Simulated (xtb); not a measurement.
# CH6AlFOSi (SMILES OC[SiH](F)[AlH2]), step by step, part 2 of 2

xtb 6.7.1 later snapshot.

## Step 3: Vibrational wavenumbers at GFN1-xTB (ALPB phenol) (run 2)

Input file .CHRG:

```
0
```

Input file .UHF:

```
0
```

Input file start.xyz:

```xyz
11
start
O      0.06333400    -1.05709500    -0.56494500
C     -0.36563500    -0.76833100     0.82631300
Si    -0.07135800     1.18031200     0.78713900
F     -1.57352400     1.81879300     0.92134500
Al     0.74042000     0.64045800    -1.40263600
H     -0.04374900    -1.99841800    -0.74477500
H      0.25598800    -1.37890600     1.49557700
H     -1.39637400    -1.13260200     0.93985300
H      0.38271000     1.52285300     2.15099600
H      2.24094700     0.31447700    -1.71360200
H     -0.16736000     0.80145900    -2.67466600
```

The run is started by

```console
$ xtb start.xyz --hess --alpb phenol --gfn 1 --parallel 1 > xtb.out
```

What it wrote (excerpt; [...] marks lines left out):

```text
* xtb version 6.7.1
[...]
      * Solvation model:               ALPB
        Solvent                        phenol
[...]
        Solvent mass                       9.4110E+01 g/mol
[...]
          :  # basis functions                  44          :
[...]
          :  # electrons                        30          :
[...]
          :  Hamiltonian                  GFN1-xTB          :
[...]
          :  net charge                          0          :
          :  unpaired electrons                  0          :
[...]
   *** convergence criteria satisfied after 10 iterations ***
[...]
         ::                     SUMMARY                     ::
         :::::::::::::::::::::::::::::::::::::::::::::::::::::
         :: total energy             -18.425390808062 Eh    ::
         :: w/o Gsasa/hb/shift       -18.423822678822 Eh    ::
         :: gradient norm              0.000070129256 Eh/a0 ::
         :: HOMO-LUMO gap              4.721284949111 eV    ::
         ::.................................................::
         :: SCC energy               -18.514916635920 Eh    ::
         :: -> electrostatic           0.056794327091 Eh    ::
         :: -> Gsolv                  -0.013142071481 Eh    ::
         ::    -> Gelec               -0.011573942241 Eh    ::
         ::    -> Gsasa               -0.004392703018 Eh    ::
         ::    -> Ghb                 -0.000850752260 Eh    ::
         ::    -> Gshift               0.003675326038 Eh    ::
         :: repulsion energy           0.093123350232 Eh    ::
         :: dispersion energy         -0.003597522375 Eh    ::
         :: halogen bond corr.         0.000000000000 Eh    ::
[...]
        15        2.0000           -0.3863277             -10.5125 (HOMO)
        16                         -0.2128237              -5.7912 (LUMO)
[...]
          | TOTAL ENERGY              -18.425390810001 Eh   |
          | TOTAL ENTHALPY            -18.352947789533 Eh   |
          | TOTAL FREE ENERGY         -18.393763537068 Eh   |
          | GRADIENT NORM               0.000070215305 Eh/α |
[...]
```

Standard error:

```text
normal termination of xtb
```

Wall time 0.57 s (1 thread of Arm Neoverse V1, shared host).

## Step 4: Vibrational wavenumbers at GFN1-xTB (ALPB phenol) (run 3)

Input file input.inp:

```
$chrg 0
$spin 0
$thermo
   temp=50.0,100.0,200.0,300.0,400.0,500.0
   sthr=1
$end
```

Input file geom.xyz:

```xyz
11
start
O      0.063334    -1.057095    -0.564945
C     -0.365635    -0.768331     0.826313
Si    -0.071358     1.180312     0.787139
F     -1.573524     1.818793     0.921345
Al     0.740420     0.640458    -1.402636
H     -0.043749    -1.998418    -0.744775
H      0.255988    -1.378906     1.495577
H     -1.396374    -1.132602     0.939853
H      0.382710     1.522853     2.150996
H      2.240947     0.314477    -1.713602
H     -0.167360     0.801459    -2.674666
```

The run is started by

```console
$ xtb geom.xyz -I input.inp --alpb phenol --hess --gfn 1 > geom.out
```

What it wrote (excerpt; [...] marks lines left out):

```text
* xtb version 6.7.1
[...]
      * Solvation model:               ALPB
        Solvent                        phenol
[...]
        Solvent mass                       9.4110E+01 g/mol
[...]
          :  # basis functions                  44          :
[...]
          :  # electrons                        30          :
[...]
          :  Hamiltonian                  GFN1-xTB          :
[...]
          :  net charge                          0          :
          :  unpaired electrons                  0          :
[...]
   *** convergence criteria satisfied after 10 iterations ***
[...]
         ::                     SUMMARY                     ::
         :::::::::::::::::::::::::::::::::::::::::::::::::::::
         :: total energy             -18.425390808062 Eh    ::
         :: w/o Gsasa/hb/shift       -18.423822678822 Eh    ::
         :: gradient norm              0.000070129256 Eh/a0 ::
         :: HOMO-LUMO gap              4.721284949111 eV    ::
         ::.................................................::
         :: SCC energy               -18.514916635920 Eh    ::
         :: -> electrostatic           0.056794327091 Eh    ::
         :: -> Gsolv                  -0.013142071481 Eh    ::
         ::    -> Gelec               -0.011573942241 Eh    ::
         ::    -> Gsasa               -0.004392703018 Eh    ::
         ::    -> Ghb                 -0.000850752260 Eh    ::
         ::    -> Gshift               0.003675326038 Eh    ::
         :: repulsion energy           0.093123350232 Eh    ::
         :: dispersion energy         -0.003597522375 Eh    ::
         :: halogen bond corr.         0.000000000000 Eh    ::
[...]
        15        2.0000           -0.3863277             -10.5125 (HOMO)
        16                         -0.2128237              -5.7912 (LUMO)
[...]
          | TOTAL ENERGY              -18.425390810001 Eh   |
          | TOTAL ENTHALPY            -18.341399121292 Eh   |
          | TOTAL FREE ENERGY         -18.424593680271 Eh   |
          | GRADIENT NORM               0.000070215305 Eh/α |
[...]
```

Standard error:

```text
normal termination of xtb
```

It took 0.57 s on 1 thread of Arm Neoverse V1, shared host.

## Step 5: Summary of results

This closing draws on all 2 parts.

```
                                    quantity         value
    run 1, GFN1-xTB: total energy at the end  -18.42539 Eh
              run 1, GFN1-xTB: dipole moment        5.31 D
                run 1, GFN1-xTB: HOMO energy     -10.51 eV
                run 1, GFN1-xTB: LUMO energy      -5.79 eV
              run 1, GFN1-xTB: HOMO–LUMO gap       4.72 eV
          run 1, GFN1-xTB: dispersion energy  -9.45 kJ/mol
 run 1, GFN1-xTB: solvent term in the energy  -34.5 kJ/mol
 run 2, GFN1-xTB: lowest harmonic wavenumber       75 cm⁻¹
run 2, GFN1-xTB: highest harmonic wavenumber     3613 cm⁻¹
          run 2, GFN1-xTB: zero-point energy  166.7 kJ/mol
```

In words: The optimisation (run 1, GFN1-xTB) took 40 steps and changed the energy by -1.453 eV. Mulliken charges (run 1, GFN1-xTB) run from -0.47 on O1 to +0.40 on H6. All 27 modes (run 2, GFN1-xTB) are real, so the shape is a minimum at this level. All 27 modes (run 3, GFN1-xTB) are real, so the shape is a minimum at this level. Mulliken charges (run 3, GFN1-xTB) run from -0.47 on O1 to +0.40 on H6.
